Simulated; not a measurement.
# Ba3Y: which structure is lowest, part 4 of 4

Aim: relax 2 candidate structures of Ba3Y by the same steps and rank them by energy.

DFT PBE, scalar-relativistic, plane waves, PAW.

### Step 9. Full relaxation (candidate B)

Input file input.yaml:

```yaml
crystal:
  lattice:
    - [7.4716833023, 0.0, 0.0]
    - [0.0, 7.4716833023, 0.0]
    - [0.0, 0.0, 7.4716833023]
  atoms:
    - { symbol: Ba, position: [0.5, 0.25, 0.0] }
    - { symbol: Ba, position: [0.5, 0.75, 0.0] }
    - { symbol: Ba, position: [0.0, 0.5, 0.25] }
    - { symbol: Ba, position: [0.25, 0.0, 0.5] }
    - { symbol: Ba, position: [0.75, 0.0, 0.5] }
    - { symbol: Ba, position: [0.0, 0.5, 0.75] }
    - { symbol: "Y", position: [0.0, 0.0, 0.0] }
    - { symbol: "Y", position: [0.5, 0.5, 0.5] }
basis:
  ecutwfc: 420
kpoints:
  mp_grid: { grid: [6, 6, 6] }
hamiltonian:
  xc: pbe
scf:
  occupations: { method: gaussian, width: 0.1 }
output:
  forces: true
  stress: true
  eigenvalues: true
relax:
  adjacent_minimum: "off"
  f_tol: 0.01
  max_steps: 80
  cell: { stress_tol: 0.05 }
```

Started as:

```bash
> dft run input.yaml --threads 1 --pin off --max-ram 2560MiB --backend cpu --events-out ev --progress --plain --runs-dir out
```

The log of the run:

```text
Warning: RAYON_NUM_THREADS=1 ignored (pool sized by the plan → 1); use --threads N
Engine: dft, x86_64-unknown-linux-gnu
Pseudopotentials: kind: paw
Pseudopotential: Ba, paw, valence charge 10, recommended cutoff 420 eV (normal), Ba.paw
Pseudopotential: Y, paw, valence charge 11, recommended cutoff 420 eV (normal), Y.paw
Functional definition: PBE
  parameter kappa = 0.804
  parameter beta = 0.06672455060314922
  exchange = pbe_x(kappa = kappa, mu = beta*pi^2/3)
  correlation = pbe_c(beta = beta)
Crystal: 8 atoms, lattice volume = 417.115 Å³
Basis set: ecut = 420 eV, 8217 PW (Γ), exchange–correlation on 100×100×100 points (8 copies of the dense FFT grid, shifted against one another)
Bands: 50, of which v1, the nominal top of the filled ones, is band 41 counted from 1 (40 counted from 0)
Symmetry: 48 space group operations
Space group: Pm-3n (ITA 223), of the structure as read, at distance tolerance 7.5e-5 Å
k-points: 20 of 216
Non-local potential: Ba, projectors of the file, l = 0: 3, l = 1: 2, l = 2: 2, l = 3: 2
Non-local potential: Y, projectors of the file, l = 0: 3, l = 1: 2, l = 2: 2, l = 3: 1
PAW form: soft (Blöchl's): semilocal exchange-correlation on the pseudo side does not see the compensation charge
PAW one-centre angular grid: Ba, 194 points (default); XC on 64 Gauss nodes
PAW one-centre angular grid: Y, 590 points (default); XC on 64 Gauss nodes
Initial density: superposition of atomic densities (neutral atoms: chi_scale 0, normalization atom), corrected by the library's trained network
Initial wavefunctions: pseudopotential atomic-orbital guess
Functional: x = pbe(κ = 0.804, μ = 0.2195149727645171), c = pbe(β = 0.06672455060314922)
SCF iter   1: F=—  HF=-43392.038741 eV  |F-HF|=—  |Δ(HF+E_count)|=         —  Δρ=1.37e-3  dr2=1.69e-2  ethr=1.77e-3  ⟨swp⟩=9.6  Hψ=4557  notcnv=0
preconditioner: auto → Kerker (q_TF=auto, 2.080 Å⁻¹)  [metal: Δε(μ)=0.003 eV  Ē_g=1.333 eV  σ=0.100 eV  W_gap=0.02  n_scr=80 (ndim 8)  ℏωp=7.7 eV  f_vac=0.000  D(μ)=28.12/eV (n_scr^D=304)]
SCF iter   2: F=—  HF=-43392.070983 eV  |F-HF|=—  |Δ(HF+E_count)|=   3.22e-2  Δρ=9.28e-4  dr2=4.12e-3  ethr=2.06e-5  ⟨swp⟩=3.8  Hψ=2146  notcnv=0
SCF iter   3: F=—  HF=-43392.072344 eV  |F-HF|=—  |Δ(HF+E_count)|=   1.36e-3  Δρ=5.43e-4  dr2=1.77e-3  ethr=5.03e-6  ⟨swp⟩=1.0  Hψ=1000  notcnv=0
SCF iter   4: F=—  HF=-43392.072863 eV  |F-HF|=—  |Δ(HF+E_count)|=   5.19e-4  Δρ=9.02e-5  dr2=7.63e-5  ethr=2.15e-6  ⟨swp⟩=3.0  Hψ=1763  notcnv=0
SCF iter   5: F=—  HF=-43392.072387 eV  |F-HF|=—  |Δ(HF+E_count)|=   4.76e-4  Δρ=2.60e-5  dr2=6.67e-6  ethr=9.30e-8  ⟨swp⟩=2.1  Hψ=1489  notcnv=0
SCF iter   6: F=—  HF=-43392.072387 eV  |F-HF|=—  |Δ(HF+E_count)|=   6.85e-8  Δρ=9.90e-6  dr2=1.05e-6  ethr=8.14e-9  ⟨swp⟩=2.0  Hψ=1591  notcnv=0
SCF iter   7: F=-43392.072387 eV  HF=-43392.072387 eV  |F-HF|=3.19e-8  |Δ(HF+E_count)|=   7.64e-8  Δρ=2.58e-6  dr2=7.97e-8  ethr=1.22e-10  ⟨swp⟩=8.1  Hψ=5604  notcnv=0
SCF 1 converged in 7 iterations: F = -43392.072387 eV  dr2 = 7.97e-8
relax step   1: F+E_penalty+E_count = -43392.07238654 eV  Δ(F+E_penalty+E_count) = +0.000e0 eV  max|allowed force component| = 3.472e-18 eV/Å  Δτ_max = 0.0000 Å  P = +0.292 GPa  Ω = 417.115 Å³  (7 SCF iters, dr2 threshold 1.00e-7 eV, accepted)
Crystal: 8 atoms, lattice volume = 421.187 Å³
Initial density: handed on by an earlier stage of this run
Initial wavefunctions: those handed on with the density
iter 1 solved again at ethr=8.08e-7 eV; its pass at ethr=3.10e-3 eV (dr2=6.63e-4 eV) is discarded
SCF iter   1: F=—  HF=-43392.078883 eV  |F-HF|=—  |Δ(HF+E_count)|=         —  Δρ=2.62e-4  dr2=1.06e-3  ethr=8.08e-7  ⟨swp⟩=3.1  Hψ=4880  notcnv=0
eigensolver tolerance schedule calibrated: the retry pair's looser diagonalisation under-reported the residual by θ = 0.37 (0.10/decade); ethr = c·dr2/N_el runs at the constant in force after the calibration composes with the one it found (an armed cap, an earlier calibration), c = 9.3e-2
preconditioner: auto → Kerker (q_TF=auto, 2.077 Å⁻¹)  [metal: Δε(μ)=0.011 eV  Ē_g=1.329 eV  σ=0.100 eV  W_gap=0.06  n_scr=80 (ndim 8)  ℏωp=7.7 eV  f_vac=0.000  D(μ)=27.07/eV (n_scr^D=256)]
SCF iter   2: F=—  HF=-43392.078769 eV  |F-HF|=—  |Δ(HF+E_count)|=   1.14e-4  Δρ=1.28e-4  dr2=2.15e-4  ethr=8.08e-7  ⟨swp⟩=2.0  Hψ=1141  notcnv=0
SCF iter   3: F=—  HF=-43392.078248 eV  |F-HF|=—  |Δ(HF+E_count)|=   5.21e-4  Δρ=2.49e-5  dr2=3.42e-6  ethr=2.44e-7  ⟨swp⟩=2.1  Hψ=1216  notcnv=0
SCF iter   4: F=—  HF=-43392.078260 eV  |F-HF|=—  |Δ(HF+E_count)|=   1.23e-5  Δρ=5.14e-6  dr2=2.54e-7  ethr=3.88e-9  ⟨swp⟩=2.6  Hψ=1962  notcnv=0
iter 5 did not close the SCF: its close was put off for the readings that it lacked (scf_convergence_deferred on its scf_iter line)
SCF iter   5: F=-43392.078260 eV  HF=-43392.078260 eV  |F-HF|=4.02e-9  |Δ(HF+E_count)|=   3.85e-8  Δρ=1.46e-6  dr2=1.75e-8  ethr=2.88e-10  ⟨swp⟩=2.4  Hψ=1236  notcnv=0
SCF iter   6: F=-43392.078260 eV  HF=-43392.078260 eV  |F-HF|=6.55e-11  |Δ(HF+E_count)|=  9.02e-10  Δρ=2.82e-7  dr2=4.58e-10  ethr=1.99e-11  ⟨swp⟩=3.5  Hψ=4159  notcnv=0
SCF 2 converged in 6 iterations: F = -43392.078260 eV  dr2 = 4.58e-10
relax step   2: F+E_penalty+E_count = -43392.07826039 eV  Δ(F+E_penalty+E_count) = -5.874e-3 eV  max|allowed force component| = 1.509e-17 eV/Å  Δτ_max = 0.0000 Å  P = +0.174 GPa  Ω = 421.187 Å³  energy of the carried Pulay correction = -4.198e-5 eV  (6 SCF iters, dr2 threshold 2.13e-7 eV, accepted)
Crystal: 8 atoms, lattice volume = 427.327 Å³
Basis set: ecut = 420 eV, 8385 PW (Γ), exchange–correlation on 100×100×100 points (8 copies of the dense FFT grid, shifted against one another)
iter 1 solved again at ethr=2.33e-6 eV; its pass at ethr=3.10e-3 eV (dr2=1.91e-3 eV) is discarded
SCF iter   1: F=—  HF=-43392.082364 eV  |F-HF|=—  |Δ(HF+E_count)|=         —  Δρ=3.90e-4  dr2=2.49e-3  ethr=2.33e-6  ⟨swp⟩=3.8  Hψ=5336  notcnv=0
preconditioner: auto → Kerker (q_TF=auto, 2.072 Å⁻¹)  [metal: Δε(μ)=0.014 eV  Ē_g=1.323 eV  σ=0.100 eV  W_gap=0.08  n_scr=80 (ndim 8)  ℏωp=7.6 eV  f_vac=0.000  D(μ)=27.47/eV (n_scr^D=256)]
SCF iter   2: F=—  HF=-43392.082092 eV  |F-HF|=—  |Δ(HF+E_count)|=   2.72e-4  Δρ=1.98e-4  dr2=5.59e-4  ethr=2.33e-6  ⟨swp⟩=2.0  Hψ=1105  notcnv=0
SCF iter   3: F=—  HF=-43392.082045 eV  |F-HF|=—  |Δ(HF+E_count)|=   4.67e-5  Δρ=4.10e-5  dr2=1.43e-5  ethr=6.81e-7  ⟨swp⟩=2.1  Hψ=1431  notcnv=0
SCF iter   4: F=—  HF=-43392.081575 eV  |F-HF|=—  |Δ(HF+E_count)|=   4.70e-4  Δρ=1.62e-5  dr2=5.47e-6  ethr=1.75e-8  ⟨swp⟩=2.5  Hψ=1752  notcnv=0
SCF iter   5: F=—  HF=-43392.081575 eV  |F-HF|=—  |Δ(HF+E_count)|=   5.27e-7  Δρ=3.79e-6  dr2=2.07e-7  ethr=6.67e-9  ⟨swp⟩=2.0  Hψ=1186  notcnv=0
SCF iter   6: F=-43392.081575 eV  HF=-43392.081575 eV  |F-HF|=1.47e-9  |Δ(HF+E_count)|=   1.60e-8  Δρ=9.30e-7  dr2=7.64e-9  ethr=9.23e-11  ⟨swp⟩=8.6  Hψ=4865  notcnv=0
SCF 3 converged in 6 iterations: F = -43392.081575 eV  dr2 = 7.64e-9
relax step   3: F+E_penalty+E_count = -43392.08157473 eV  Δ(F+E_penalty+E_count) = -3.314e-3 eV  max|allowed force component| = 1.158e-17 eV/Å  Δτ_max = 0.0000 Å  P = +0.004 GPa  Ω = 427.327 Å³  energy of the carried Pulay correction = -1.045e-4 eV  (6 SCF iters, dr2 threshold 7.57e-8 eV, accepted)
Basis set: ecut = 420 eV, 8385 PW (Γ), exchange–correlation on 108×108×108 points (8 copies of the dense FFT grid, shifted against one another)
Initial wavefunctions: pseudopotential atomic-orbital guess (no wavefunctions were taken with the density)
iter 1 solved again at ethr=5.82e-6 eV; its pass at ethr=3.10e-3 eV (dr2=4.77e-3 eV) is discarded
SCF iter   1: F=—  HF=-43392.081400 eV  |F-HF|=—  |Δ(HF+E_count)|=         —  Δρ=8.03e-6  dr2=3.75e-8  ethr=5.82e-6  ⟨swp⟩=3.6  Hψ=7063  notcnv=0
eigensolver tolerance schedule: the retry pair's looser diagonalisation over-reported the residual by 127086.68 of it (diagonalisation noise at an unbounded share of the residual, at the tolerance the schedule requests for it); recorded, not acted on — ethr = c·dr2/N_el stays at c = 1.0e-1
preconditioner: auto → Kerker (q_TF=auto, 2.072 Å⁻¹)  [metal: Δε(μ)=0.012 eV  Ē_g=1.325 eV  σ=0.100 eV  W_gap=0.07  n_scr=80 (ndim 8)  ℏωp=7.6 eV  f_vac=0.000  D(μ)=27.28/eV (n_scr^D=256)]
SCF iter   2: F=—  HF=-43392.081677 eV  |F-HF|=—  |Δ(HF+E_count)|=   2.77e-4  Δρ=3.91e-6  dr2=1.91e-8  ethr=4.58e-11  ⟨swp⟩=5.7  Hψ=3490  notcnv=0
SCF iter   3: F=—  HF=-43392.081678 eV  |F-HF|=—  |Δ(HF+E_count)|=   1.79e-7  Δρ=2.09e-6  dr2=6.14e-9  ethr=2.32e-11  ⟨swp⟩=1.8  Hψ=1025  notcnv=0
SCF iter   4: F=—  HF=-43392.081678 eV  |F-HF|=—  |Δ(HF+E_count)|=   6.45e-8  Δρ=1.79e-7  dr2=3.01e-10  ethr=7.48e-12  ⟨swp⟩=2.1  Hψ=1776  notcnv=0
iter 5 did not close the SCF: its close was put off for the readings that it lacked (scf_convergence_deferred on its scf_iter line)
SCF iter   5: F=-43392.081678 eV  HF=-43392.081678 eV  |F-HF|=1.46e-11  |Δ(HF+E_count)|=  1.60e-10  Δρ=7.40e-8  dr2=1.54e-11  ethr=1.00e-12  ⟨swp⟩=2.0  Hψ=1266  notcnv=0
SCF iter   6: F=-43392.081678 eV  HF=-43392.081678 eV  |F-HF|=7.28e-12  |Δ(HF+E_count)|=  7.28e-12  Δρ=2.66e-8  dr2=1.95e-12  ethr=1.00e-12  ⟨swp⟩=4.4  Hψ=3984  notcnv=0
SCF 4 converged in 6 iterations: F = -43392.081678 eV  dr2 = 1.95e-12
relax step   4: F+E_penalty+E_count = -43392.08167771 eV  Δ(F+E_penalty+E_count) = -1.030e-4 eV  max|allowed force component| = 1.343e-17 eV/Å  Δτ_max = 0.0000 Å  P = +0.004 GPa  Ω = 427.327 Å³  stress off target by 3.84e-3 GPa  SCF on the basis re-selected at this cell (its energy is not comparable with the rows above)  (6 SCF iters)
basis re-selected at this cell: Δ(F+E_penalty+E_count) = -1.030e-4 eV, ΔP = -0.000 GPa vs the last step (what re-selecting the basis moved, of the pressure what is left beyond the Pulay correction that the steps carried, after the strain that the cell walked since its last selection, with what the two solves' SCF thresholds leave and, on support functions, any second-order correction that the steps lacked; it is no measure of the basis error at this ecutwfc). The dense FFT grid was sized anew with the basis: this SCF ran on 54×54×54 points, the steps before it on 50×50×50, so part of this shift can come from that change (see relax.cell in the input reference). This SCF's stress stands 3.84e-3 GPa from its target on what of the cell is left free (relax.cell.stress_tol is 5.00e-2 GPa) and its largest allowed force component is 1.34e-17 eV/Å (relax.f_tol is 1.00e-2 eV/Å): within both
SCF converged after 6 iterations
Free energy (F): -43392.081678 eV
Harris-Foulkes:  -43392.081678 eV  (|F-HF|=7.28e-12)
Internal energy: -43391.945280 eV  (E = F + TS)
E sigma→0 (E₀):  -43392.013479 eV
Entropy (-TS):   -0.136398 eV (-17.050 meV/atom)
Fermi energy:    6.813616 eV
--- Per-component energies (eV) ---
  E_band       = -767.074190
  E_kinetic    = 1606.808068
  E_local      = -3617.475613  (includes V_loc(G=0)·N_el)
  E_nonlocal   = 443.988975
  E_hartree    = 1159.027764
  E_xc         = -1343.793580
  E_vxc        = -1197.194688  (∫ρ·V_xc dr)
  E_paw        = -37005.891107  (= ΣΔE_a)
  E_vpaw       = -321.256461  (= ΣTr[D̂ρ^β])
  E_aug_tail   = -0.000004  (compensation charges beyond the density's cutoff)
  E_ewald      = -4634.609782
  E_smearing   = -0.136398  (= −TS)
  E_closure    = 0.000000  (closes the sum)
  Σ components = -43392.081678   (vs F -43392.081678, Δ=0.00e0)
--- Forces (eV/Å), atoms counted from 1 ---
  atom   1  Ba    -0.00000000    -0.00000000     0.00000000
  atom   2  Ba     0.00000000     0.00000000    -0.00000000
  atom   3  Ba     0.00000000    -0.00000000     0.00000000
  atom   4  Ba     0.00000000     0.00000000    -0.00000000
  atom   5  Ba    -0.00000000    -0.00000000     0.00000000
  atom   6  Ba    -0.00000000     0.00000000    -0.00000000
  atom   7  Y     -0.00000000     0.00000000     0.00000000
  atom   8  Y     -0.00000000     0.00000000    -0.00000000
  max |Σ_I F_I| component: 3.62e-18 eV/Å
--- Stress (GPa, compression-positive) ---
        0.003843       0.000000      -0.000000
       -0.000000       0.003843       0.000000
       -0.000000       0.000000       0.003843
  P = ⅓ Tr σ = 0.0038 GPa (0.038 kbar)
--- Band table (eV; the first three rows and the last of 20) ---
  k-point 0: bands = ["-37.2202", "-37.2202", "-21.9032", "-21.8762", "-21.8762", "-21.7833", "-21.7833", "-21.7833", "-17.1607", "-17.1607", "-17.1607", "-17.1606", "-17.1606", "-17.1606", "-7.7004", "-7.7004", "-7.6088", "-7.1944", "-7.1944", "-7.1944", "-6.9744", "-6.9744", "-6.9744", "-6.9605", "-6.9605", "-6.9605", "-6.9043", "-6.9043", "-6.9043", "-6.6391", "-6.6391", "-6.6391", "3.4493", "5.0512", "5.8373", "5.8373", "6.3170", "6.3170", "6.3170", "6.7683", "6.7683", "6.7683", "6.7754", "6.7754", "6.7754", "7.0350", "7.0350", "7.0350", "7.1065", "7.2735"]
  k-point 1: bands = ["-37.2202", "-37.2202", "-21.9001", "-21.8776", "-21.8715", "-21.7901", "-21.7833", "-21.7833", "-17.1607", "-17.1607", "-17.1606", "-17.1606", "-17.1606", "-17.1605", "-7.6976", "-7.6729", "-7.5805", "-7.1926", "-7.1926", "-7.1774", "-6.9940", "-6.9940", "-6.9762", "-6.9698", "-6.9371", "-6.9371", "-6.9096", "-6.9096", "-6.9091", "-6.7164", "-6.6394", "-6.6394", "3.5614", "4.9736", "5.7198", "5.9086", "6.2662", "6.2662", "6.4625", "6.5318", "6.7838", "6.7969", "6.7969", "6.8159", "6.8159", "6.9433", "7.0588", "7.0588", "7.2288", "7.2792"]
  k-point 2: bands = ["-37.2202", "-37.2202", "-21.8935", "-21.8814", "-21.8565", "-21.8086", "-21.7833", "-21.7833", "-17.1607", "-17.1607", "-17.1606", "-17.1606", "-17.1604", "-17.1604", "-7.6897", "-7.6665", "-7.4280", "-7.1893", "-7.1893", "-7.1328", "-7.0194", "-7.0074", "-7.0074", "-6.9571", "-6.9251", "-6.9251", "-6.9220", "-6.9193", "-6.9107", "-6.9107", "-6.6399", "-6.6399", "3.8737", "4.7339", "5.5300", "5.8016", "6.1936", "6.1936", "6.5694", "6.7229", "6.7229", "6.7542", "6.8327", "6.9518", "6.9518", "6.9779", "7.0674", "7.2026", "7.2026", "7.2634"]
  k-point 19: bands = ["-37.2202", "-37.2202", "-21.8349", "-21.8349", "-21.8349", "-21.8349", "-21.8349", "-21.8349", "-17.1604", "-17.1604", "-17.1604", "-17.1604", "-17.1604", "-17.1604", "-7.2088", "-7.2088", "-7.2088", "-7.2088", "-7.2088", "-7.2088", "-7.1540", "-7.1540", "-6.9844", "-6.9844", "-6.9844", "-6.9844", "-6.9844", "-6.9844", "-6.9411", "-6.9411", "-6.9411", "-6.9411", "5.1373", "5.1373", "5.8437", "5.8437", "5.8437", "5.8437", "5.8437", "5.8437", "6.8407", "6.8407", "6.8407", "6.8407", "7.1242", "7.1242", "7.1242", "7.1242", "7.1242", "7.1242"]
--- Relaxed structure (3 steps of the walk, 3 accepted, 1 SCFs on fresh bases) ---
  F+E_penalty+E_count = -43392.08167771 eV   max|allowed force component| = 1.343e-17 eV/Å   (the final SCF, on the basis selected at the relaxed cell)
  cell:  # Å, volume = 427.3270 Å³
    - [7.532170230658936, -7.101866669927932e-34, -6.419766481290785e-35]
    - [-7.101866669927932e-34, 7.532170230658936, 6.419766481290787e-35]
    - [0.0, 0.0, 7.532170230658936]
  atoms:
    - { symbol: Ba, position: [0.5, 0.25, 1.2082681035926861e-36] }
    - { symbol: Ba, position: [0.5, 0.75, 1.3425201151029788e-37] }
    - { symbol: Ba, position: [2.711890632508031e-35, 0.5, 0.25] }
    - { symbol: Ba, position: [0.25, 4.463879382717424e-36, 0.5] }
    - { symbol: Ba, position: [0.75, 4.151743455955983e-35, 0.5] }
    - { symbol: Ba, position: [2.81929224171627e-35, 0.5, 0.75] }
    - { symbol: Y, position: [-6.175592529473728e-36, 2.2185144902076838e-35, -2.013780172654479e-36] }
    - { symbol: Y, position: [0.5, 0.5, 0.5] }
```

Wall time 3 min (1 thread of Intel Xeon Platinum 8259CL at 2.50GHz (Skylake/Cascade Lake), shared host); peak memory 0.83 GiB.

Relaxation path:

```
step  E - E(step 1) (eV/cell)  largest force component (eV/Å)  pressure (GPa)  volume (Å³)
   1                   0.0000                          0.0000            0.29       417.11
   2                  -0.0059                          0.0000            0.17       421.19
   3                  -0.0092                          0.0000            0.00       427.33
   4                  -0.0093                          0.0000            0.00       427.33
```

Step 1 is the start. Step 4 repeats the geometry before it on a plane-wave basis chosen anew for that cell, so its energy need not be comparable with the rows above.

|  | before | after | change |
| --- | --- | --- | --- |
| a (Å) | 7.472 | 7.532 | +0.8 % |
| b (Å) | 7.472 | 7.532 | +0.8 % |
| c (Å) | 7.472 | 7.532 | +0.8 % |
| volume (Å³/atom) | 52.14 | 53.42 | +2.4 % |
| shortest distance (Å) | 3.736 | 3.766 | +0.8 % |
| space group (0.01 Å) | Pm-3n | Pm-3n | same |

The run keeps the 48 symmetry operations of the start, so it could not have lowered the symmetry.

### Step 10. Variant: dispersion d3bjatm, hubbard.sites [{species: Y, l: d, u_eff: 1.0}], hubbard.double_counting fll, lower_state_search light

Changes to input.yaml since step 9:

```diff
@@ -2,5 +2,5 @@
   lattice:
-    - [7.4716833023, 0.0, 0.0]
-    - [0.0, 7.4716833023, 0.0]
-    - [0.0, 0.0, 7.4716833023]
+    - [7.5321702307, 0.0, 0.0]
+    - [0.0, 7.5321702307, 0.0]
+    - [0.0, 0.0, 7.5321702307]
   atoms:
@@ -20,12 +20,10 @@
   xc: pbe
+  dispersion: d3bjatm
+  hubbard: { sites: [{ species: "Y", l: d, u_eff: 1.0 }], double_counting: fll }
 scf:
   occupations: { method: gaussian, width: 0.1 }
+  lower_state_search: light
 output:
   forces: true
+  eigenvalues: true
   stress: true
-  eigenvalues: true
-relax:
-  adjacent_minimum: "off"
-  f_tol: 0.01
-  max_steps: 80
-  cell: { stress_tol: 0.05 }
```

Started as:

```bash
> dft run input.yaml --threads 1 --pin off --max-ram 2560MiB --backend cpu --events-out ev --progress --plain --runs-dir out
```

The log of the run, shortened:

```text
Warning: RAYON_NUM_THREADS=1 ignored (pool sized by the plan → 1); use --threads N
Ba: projections on atomic orbitals take those of the free atom [Kr 4d10] 5s2 5p6 6s2, of charge +0.00 (hamiltonian.pseudopotentials.projection_atoms); the dataset's partial waves leave at most 9.7e-6 of an orbital's norm unspanned inside its sphere
[...]
  atom   5  Ba     0.00000000    -0.00000000     0.00000000
  atom   6  Ba     0.00000000     0.00000000    -0.00000000
  atom   7  Y      0.00000000    -0.00000000    -0.00000000
  atom   8  Y      0.00000000    -0.00000000     0.00000000
[...]
--- Stress (GPa, compression-positive) ---
       -0.308859      -0.000000       0.000000
        0.000000      -0.308859      -0.000000
        0.000000       0.000000      -0.308859
  P = ⅓ Tr σ = -0.3089 GPa (-3.089 kbar)
--- Band table (eV; the first three rows and the last of 20) ---
[...]
Occupation matrices written to <dir>
```

Run time: 66 s. Hardware: 1 thread of Intel Xeon Platinum 8259CL at 2.50GHz (Skylake/Cascade Lake), shared host; peak memory 1 GiB.

| run | ending | energy change | pressure (GPa) | gap (eV) | force (eV/Å) | cycles | time |
| --- | --- | --- | --- | --- | --- | --- | --- |
| step 9 | converged | 0 | 0.0 | 0.00 | 0.00 | - | 3 min |
| variant | converged | -23.0 meV/atom (U changed: no physical gain or loss) (offset of the dispersion model) | -0.3 | 0.00 | 0.00 | 12 | 66 s |

The U term adds an energy of its own, so the shift says nothing about which run is better.

### Step 11. What came out

What follows sums up all 4 parts.

Formation energies count from the elements, computed with the same settings in runs not shown here.

Rows marked E are candidates relaxed earlier by the same steps.

| candidate | start | space group at the end | atoms | volume (Å³/atom) | energy above the lowest (meV/atom) | gap on the mesh (eV) | formation energy (eV/atom) |
| --- | --- | --- | --- | --- | --- | --- | --- |
| E1 | BiF3 (D0_3) type (Fm-3m, No. 225) | Fm-3m | 4 | 51.44 | 0.0 | 0.00 | +0.206 |
| E2 | Cu3Au (L1_2) type (Pm-3m, No. 221) | Pm-3m | 4 | 51.46 | 26.5 | 0.00 | +0.233 |
| B | random cell with space group Pm-3n (No. 223) | Pm-3n | 8 | 53.42 | 113.7 | 0.00 | +0.320 |
| A | Li3N type (P6/mmm, No. 191) | P6/mmm | 4 | 67.54 | 391.7 | 0.00 | +0.598 |

In words: E1 (Fm-3m) is lowest, 26 meV/atom under E2. The ranking holds among these candidates alone. The lowest formation energy here, +0.21 eV/atom, is positive, so the elements lie lower than the structures tried; another structure of the compound can lie lower.
